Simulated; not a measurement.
# BBrH4SSi: energies of removing a hydrogen from a Python script

A script is to give energies of removing a hydrogen; the system is BBrH4SSi.

All numbers are computed with an electronic-structure code through its Python package. Level of theory: MP2/6-31G*.

**1. Starting point**

Bond lengths: Si1–S2 2.148 Å, S2–B3 1.882 Å, B3–Br4 2.000 Å, Si1–H5 1.470 Å, Si1–H6 1.471 Å, Si1–H7 1.471 Å, B3–H8 1.181 Å. Angles: Si1–S2–B3 92.4°, S2–Si1–H5 109.4°, S2–Si1–H6 109.6°, S2–Si1–H7 109.6°, H5–Si1–H6 109.3°, H5–Si1–H7 109.3°, H6–Si1–H7 109.6°, S2–B3–Br4 120.1°, S2–B3–H8 120.0°, Br4–B3–H8 120.0°.

bbrh4ssi.xyz, read by the script:

```xyz
8

Si   -1.29900   -0.03420   -0.04860
S     0.29840   -0.15950   -1.47860
B     1.61220   -0.16360   -0.13080
Br    2.41290    1.55960    0.49300
H    -2.58690   -0.00980   -0.75760
H    -1.25680   -1.20270    0.84360
H    -1.15720    1.19640    0.74430
H     1.97650   -1.18620    0.33470
```

**2. Script**

File run_bde.py:

```python
import dft

SETTINGS = {
    "basis": "6-31G*",
    "method": "MP2",
}


def energy_of(molecule, charge=0, unpaired=0):
    calc = molecule.calculation().basis(gaussian=SETTINGS["basis"]).correlation(SETTINGS["method"])
    if charge:
        calc = calc.charge(charge)
    if unpaired:
        calc = calc.spin("collinear", total=unpaired)
    report = calc.run().report
    if report["published_state_doubts"]:
        print("  doubts:", report["published_state_doubts"])
    return report["free_energy_ev"]

def without(molecule, index):
    rest = dft.Crystal.molecule()
    for i, site in enumerate(molecule.cartesian_sites):
        if i != index:
            rest = rest.atom(site.symbol, site.position_ang)
    return rest

molecule = dft.Crystal.molecule_from_extxyz("bbrh4ssi.xyz")

whole = energy_of(molecule, 0)
hydrogen = energy_of(dft.Crystal.molecule().atom("H", (0, 0, 0)), 0, 1)
print(f"E(molecule) = {whole:.5f} eV, E(H) = {hydrogen:.5f} eV")
for index in [6, 7]:
    radical = energy_of(without(molecule, index), 0, 1)
    print(f"H{index}: homolysis {23.060548 * (radical + hydrogen - whole):.1f} kcal/mol")
    anion = energy_of(without(molecule, index), -1)
    print(f"H{index}: loss of a proton {23.060548 * (anion - whole):.1f} kcal/mol")
```

**3. The input behind the calls**

The engine receives this input (first run):

```yaml
crystal:
  periodic: [false, false, false]
  atoms:
    - { symbol: Si, position_ang: [-1.299, -0.0342, -0.0486] }
    - { symbol: S, position_ang: [0.2984, -0.1595, -1.4786] }
    - { symbol: B, position_ang: [1.6122, -0.1636, -0.1308] }
    - { symbol: Br, position_ang: [2.4129, 1.5596, 0.493] }
    - { symbol: H, position_ang: [-2.5869, -0.0098, -0.7576] }
    - { symbol: H, position_ang: [-1.2568, -1.2027, 0.8436] }
    - { symbol: H, position_ang: [-1.1572, 1.1964, 0.7443] }
    - { symbol: H, position_ang: [1.9765, -1.1862, 0.3347] }
basis:
  gaussian:
    orbitals: "6-31G*"
correlation:
  method: mp2
```

**4. The run**

Launch:

```console
$ python run_bde.py
```

What it wrote:

```text
E(molecule) = -89420.46988 eV, E(H) = -13.55761 eV
H6: homolysis 83.0 kcal/mol
H6: loss of a proton 382.2 kcal/mol
H7: homolysis 99.4 kcal/mol
H7: loss of a proton 407.1 kcal/mol
```

It took 14 s on 1 thread of Arm Neoverse V2, shared host; peak memory 0.33 GiB.

**5. What changed from run to run**

The engine's inputs for some of the other runs:

Run 3, against run 1:

```diff
@@ -10 +9,0 @@
-    - { symbol: H, position_ang: [-1.1572, 1.1964, 0.7443] }
@@ -14,0 +14,3 @@
+magnetization:
+  spin_polarized: true
+  initial_magnetization: 1.0
```

Run 5, against run 1:

```diff
@@ -11 +10,0 @@
-    - { symbol: H, position_ang: [1.9765, -1.1862, 0.3347] }
@@ -14,0 +14,3 @@
+magnetization:
+  spin_polarized: true
+  initial_magnetization: 1.0
```

Run 6, against run 1:

```diff
@@ -11 +10,0 @@
-    - { symbol: H, position_ang: [1.9765, -1.1862, 0.3347] }
@@ -14,0 +14 @@
+total_charge: -1.0
```

**6. What the script built**

Run 6 starts from these 7 atoms:

```xyz
7

Si   -1.299   -0.034   -0.049
S     0.298   -0.160   -1.479
B     1.612   -0.164   -0.131
Br    2.413    1.560    0.493
H    -2.587   -0.010   -0.758
H    -1.257   -1.203    0.844
H    -1.157    1.196    0.744
```

**7. What each run gave**

The 6 runs, in the order started:

```csv
run,system,unpaired or total moment,energy (eV),<S²>,iterations in all,CPU time (s)
1,BBrH4SSi,not set,-89420.4699,0.00,14,2
2,H,1,-13.5576,0.75,10,0.01
3,BBrH3SSi,1,-89403.3116,0.75,16,2.7
4,"BBrH3SSi, charge -1",not set,-89403.8973,0.00,20,2.4
5,BBrH3SSi,1,-89402.6014,0.76,16,3.3
6,"BBrH3SSi, charge -1",not set,-89402.8167,0.00,28,3
```

Totals carry meaning only in balanced differences at one level of theory.

**8. What came out**

| quantity | value |
| --- | --- |
| weakest bond to hydrogen among those tried (homolysis) | H6 (counted from 0), 83.0 kcal/mol |
| easiest loss of a proton among those tried | H6, 382.2 kcal/mol |
| runs compared | 6 |

**Reading.** Atoms are numbered as in the script, from 0. The fragments aren't relaxed and zero-point energy is left out, so these aren't bond dissociation enthalpies. Losing a bare proton in the gas phase costs far more than homolysis, as charges must be parted. All 6 runs converged, in 10 to 28 cycles. Reading the output:
- The geometry is a force-field or estimated start, not a minimum of this method, and the basis set is short of its limit. All parts are taken at fixed geometry, without zero-point energy.
- The spin-orbit lowering of heavy atoms is left out.
- Anions want diffuse functions, which this basis lacks.
